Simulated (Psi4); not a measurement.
# B3LYP/def2-TZVP run of BH3Br− (SMILES [BH3-]Br)

What is the vertical singlet–triplet gap of BH3Br− at B3LYP/def2-TZVP? 

The calculation is run with Psi4 1.11.

**1. The molecule**

The species is BH3Br− (5 atoms), meant as a singlet with charge -1. SMILES: `[BH3-]Br`. The coordinates come from a GFN2-xTB relaxation.

Bond lengths: B1–Br2 2.026 Å, B1–H3 1.211 Å, B1–H4 1.211 Å, B1–H5 1.211 Å. Angles: Br2–B1–H3 107.6°, Br2–B1–H4 107.5°, Br2–B1–H5 107.6°, H3–B1–H4 111.3°, H3–B1–H5 111.3°, H4–B1–H5 111.3°.

**2. Energy and forces at B3LYP/def2-TZVP**

bbrh3.xyz

```xyz
5
BBrH3
B      0.105540    -0.047320     0.145720
Br    -1.044180     0.467760    -1.441330
H      1.234050    -0.217200    -0.260310
H     -0.352540    -1.066680     0.613040
H      0.057130     0.863440     0.942890
```

job.py

```python
import psi4

psi4.set_memory('1600 MB')
psi4.set_num_threads(1)
psi4.core.set_output_file('output.dat', False)

with open('bbrh3.xyz') as f:
    atoms = ''.join(f.readlines()[2:])
mol = psi4.geometry('-1 1\n' + atoms + 'symmetry c1\nno_reorient\nno_com')

options = {'puream': True, 'e_convergence': 1e-09, 'd_convergence': 1e-08, 'scf_type': 'pk', 'dft_radial_points': 99, 'dft_spherical_points': 590}
psi4.set_options(options)

E, wfn = psi4.gradient("b3lyp/def2-TZVP", return_wfn=True)
psi4.oeprop(wfn, "MULLIKEN_CHARGES", "DIPOLE", "QUADRUPOLE")
print('gradient / Eh bohr^-1')
print(E.np.round(6))
print(f'energy = {wfn.energy():.10f} Eh')
```

Run with:

```sh
python job.py
```

output.dat:

```text
[...]
  Running in c1 symmetry.
[...]
  Nuclear repulsion =   73.969301079071656
[...]
  Multiplicity = 1
[...]
  Nalpha       = 22
  Nbeta        = 22
[...]
    Number of basis functions: 97
[...]
   @RKS iter   1: -2600.39062126250155   -1.40211e+00   1.66144e-02 DIIS/ADIIS
[...]
   @RKS iter  10: -2600.93072506909402   -1.04592e-11   6.36699e-09 DIIS
[...]
  @RKS Final Energy: -2600.93072506909402
   => Energetics <=
    Nuclear Repulsion Energy =             73.9693010790716556
    One-Electron Energy =               -3774.6827150099043138
    Two-Electron Energy =                1177.6098292061237771
    DFT Exchange-Correlation Energy =     -77.8271403443850431
    Empirical Dispersion Energy =           0.0000000000000000
    VV10 Nonlocal Energy =                  0.0000000000000000
    Total Energy =                      -2600.9307250690940236
[...]
  -Total Gradient:
     Atom            X                  Y                   Z
    ------   -----------------  -----------------  -----------------
       1       -0.013367939255     0.005981970137    -0.018456781631
       2        0.014348920856    -0.006433572117     0.019815834731
       3       -0.002152135415     0.000311656792     0.000930342561
       4        0.000979039441     0.001969898707    -0.000818444105
       5        0.000193611730    -0.001830673505    -0.001468918036
[...]
 Multipole Moments:
 ------------------------------------------------------------------------------------
     Multipole            Electronic (a.u.)      Nuclear  (a.u.)        Total (a.u.)
 ------------------------------------------------------------------------------------
 L = 1.  Multiply by 2.5417464519 to convert [e a0] to [Debye]
 Dipole X            :         66.9861281          -66.2915169            0.6946112
 Dipole Y            :        -30.0073738           29.6962146           -0.3111593
 Dipole Z            :         92.4637229          -91.5049421            0.9587809
 Magnitude           :                                                    1.2241591
 L = 2.  Multiply by 1.3450342976 to convert [e a0^2] to [Debye ang]
 Quadrupole XX       :       -168.6056137          142.3677725          -26.2378411
 Quadrupole XY       :         61.4471625          -60.5742872            0.8728753
[...]
  Mulliken Charges: (a.u.)
   Center  Symbol    Alpha    Beta     Spin     Total
       1     B     2.58021  2.58021  0.00000 -0.16042
       2    BR    17.73522 17.73522  0.00000 -0.47045
       3     H     0.56152  0.56152  0.00000 -0.12304
       4     H     0.56152  0.56152  0.00000 -0.12304
       5     H     0.56152  0.56152  0.00000 -0.12304
   Total alpha = 22.00000, Total beta = 22.00000, Total charge = -1.00000
```

On the terminal:

```text
Memory set to   1.490 GiB by Python driver.
  Threads set to 1 by Python driver.
gradient / Eh bohr^-1
[[-0.013368  0.005982 -0.018457]
 [ 0.014349 -0.006434  0.019816]
 [-0.002152  0.000312  0.00093 ]
 [ 0.000979  0.00197  -0.000818]
 [ 0.000194 -0.001831 -0.001469]]
energy = -2600.9307250691 Eh
```

It took 15 s on 1 thread of Intel Xeon 6975P-C (Granite Rapids), shared host; peak memory 0.74 GiB.

**3. The triplet**

input.json

```json
{
  "schema_name": "qcschema_input",
  "schema_version": 1,
  "molecule": {
    "schema_name": "qcschema_molecule",
    "schema_version": 2,
    "symbols": ["B", "Br", "H", "H", "H"],
    "geometry": [0.1994417, -0.08942184, 0.27537089, -1.97321422, 0.88393829, -2.72371896, 2.33201652, -0.41044851, -0.49191461, -0.66620405, -2.01573306, 1.1584777, 0.10796005, 1.63166513, 1.78180387],
    "molecular_charge": -1,
    "molecular_multiplicity": 3,
    "fix_symmetry": "c1",
    "fix_com": true,
    "fix_orientation": true
  },
  "driver": "gradient",
  "model": {
    "method": "b3lyp",
    "basis": "def2-TZVP"
  },
  "keywords": {
    "reference": "uks",
    "puream": true,
    "e_convergence": 1e-09,
    "d_convergence": 1e-08,
    "scf_type": "pk",
    "dft_radial_points": 99,
    "dft_spherical_points": 590,
    "maxiter": 200,
    "scf_properties": ["MULLIKEN_CHARGES", "DIPOLE", "QUADRUPOLE"]
  }
}
```

Run with:

```sh
psi4 --qcschema input.json -n 1 --memory 1600MB
```

stdout, cut to the lines that bear on the results:

```text
[...]
  Running in c1 symmetry.
[...]
  Nuclear repulsion =   73.969301091074627
[...]
  Multiplicity = 3
[...]
  Nalpha       = 23
  Nbeta        = 21
[...]
    Number of basis functions: 97
[...]
   @UKS iter   1: -2600.02291892997619   -1.03441e+00   1.67291e-02 DIIS/ADIIS
[...]
   @UKS iter  27: -2600.69625134673925    4.54747e-13   1.35122e-09 DIIS
[...]
   @S^2 Observed:                2.004662228E+00
[...]
  @UKS Final Energy: -2600.69625134673925
   => Energetics <=
    Nuclear Repulsion Energy =             73.9693010910746267
    One-Electron Energy =               -3771.8060722166205778
    Two-Electron Energy =                1174.8857588478240359
    DFT Exchange-Correlation Energy =     -77.7452390690172876
    Empirical Dispersion Energy =           0.0000000000000000
    VV10 Nonlocal Energy =                  0.0000000000000000
    Total Energy =                      -2600.6962513467392455
[...]
 Multipole Moments:
 ------------------------------------------------------------------------------------
     Multipole            Electronic (a.u.)      Nuclear  (a.u.)        Total (a.u.)
 ------------------------------------------------------------------------------------
 L = 1.  Multiply by 2.5417464519 to convert [e a0] to [Debye]
 Dipole X            :         66.2403751          -66.2915167           -0.0511416
 Dipole Y            :        -29.5164429           29.6962145            0.1797716
 Dipole Z            :         91.2940021          -91.5049422           -0.2109401
 Magnitude           :                                                    0.2818315
 L = 2.  Multiply by 1.3450342976 to convert [e a0^2] to [Debye ang]
 Quadrupole XX       :       -171.2634909          142.3677717          -28.8957191
 Quadrupole XY       :         61.9771328          -60.5742869            1.4028460
[...]
  Mulliken Charges: (a.u.)
   Center  Symbol    Alpha    Beta     Spin     Total
[...]
  -Total Gradient:
     Atom            X                  Y                   Z
    ------   -----------------  -----------------  -----------------
       1       -0.008261170511     0.045734313220    -0.048980711872
       2        0.031009701405    -0.017870119387     0.046362735564
       3       -0.011480457877    -0.011540695988     0.000946665679
       4       -0.001103467858    -0.003611075021     0.002082285435
       5       -0.010163083879    -0.012713157788    -0.000408932465
[...]
```

The result, in JSON:

```text
{
 "driver": "gradient",
 "model": {
  "method": "b3lyp",
  "basis": "def2-TZVP"
 },
 "success": true,
 "return_result": [-0.008261170510526675, 0.04573431322000203, -0.04898071187229343, 0.031009701405264656, -0.017870119387016683, 0.046362735563896376, -0.011480457876500844, -0.01154069598755339, 0.0009466656790944293, -0.0011034678581285998, -0.003611075021162577, 0.0020822854345544234, -0.010163083878918254, -0.012713157788255991, -0.0004089324649490106],
 "properties": {
  "calcinfo_nbasis": 97,
  "calcinfo_nmo": 97,
  "calcinfo_nalpha": 23,
  "calcinfo_nbeta": 21,
  "calcinfo_natom": 5,
  "nuclear_repulsion_energy": 73.96930109107463,
  "return_energy": -2600.6962513467392,
  "return_gradient": [-0.008261170510526675, 0.04573431322000203, -0.04898071187229343, 0.031009701405264656, -0.017870119387016683, 0.046362735563896376, -0.011480457876500844, -0.01154069598755339, 0.0009466656790944293, -0.0011034678581285998, -0.003611075021162577, 0.0020822854345544234, -0.010163083878918254, -0.012713157788255991, -0.0004089324649490106],
  "scf_one_electron_energy": -3771.8060722166206,
  "scf_two_electron_energy": 1174.885758847824,
  "scf_xc_energy": -77.74523906901729,
  "scf_dipole_moment": [-0.051141566595688914, 0.17977158665831894, -0.2109400982511147],
  "scf_total_energy": -2600.6962513467392,
  "scf_total_gradient": [-0.008261170510526675, 0.04573431322000203, -0.04898071187229343, 0.031009701405264656, -0.017870119387016683, 0.046362735563896376, -0.011480457876500844, -0.01154069598755339, 0.0009466656790944293, -0.0011034678581285998, -0.003611075021162577, 0.0020822854345544234, -0.010163083878918254, -0.012713157788255991, -0.0004089324649490106],
  "scf_iterations": 27
 }
}
```

Run time: 35 s. Hardware: 1 thread of Intel Xeon 6975P-C (Granite Rapids), shared host; peak memory 0.76 GiB.

**4. Outcome**

Level: B3LYP/def2-TZVP.

| quantity | value |
| --- | --- |
| singlet: total energy | -2600.93073 Eh |
| singlet: HOMO energy | -1.53 eV |
| singlet: LUMO energy | 5.95 eV |
| singlet: HOMO–LUMO gap (to an unbound level, set by the basis) | 7.48 eV |
| singlet: largest force on an atom | 1.301 eV/Å |
| triplet: total energy | -2600.69625 Eh |
| triplet: HOMO energy (highest over α and β) | 4.15 eV |
| triplet: ⟨S²⟩ | 2.005 |
| triplet: largest force on an atom | 3.472 eV/Å |
| vertical energy of the triplet above the singlet | 6.380 eV |

At this shape the triplet lies 6.38 eV (147 kcal/mol) above the singlet. For an anion a state so high probably lies above electron detachment. The largest force (singlet) is 1.30 eV/Å: the shape isn't a stationary point for this species at this level. Mulliken charges (singlet) run from -0.47 on Br2 to -0.12 on H3. The HOMO (triplet) lies at positive energy, 4.15 eV; only total energies tell whether the electron is bound.
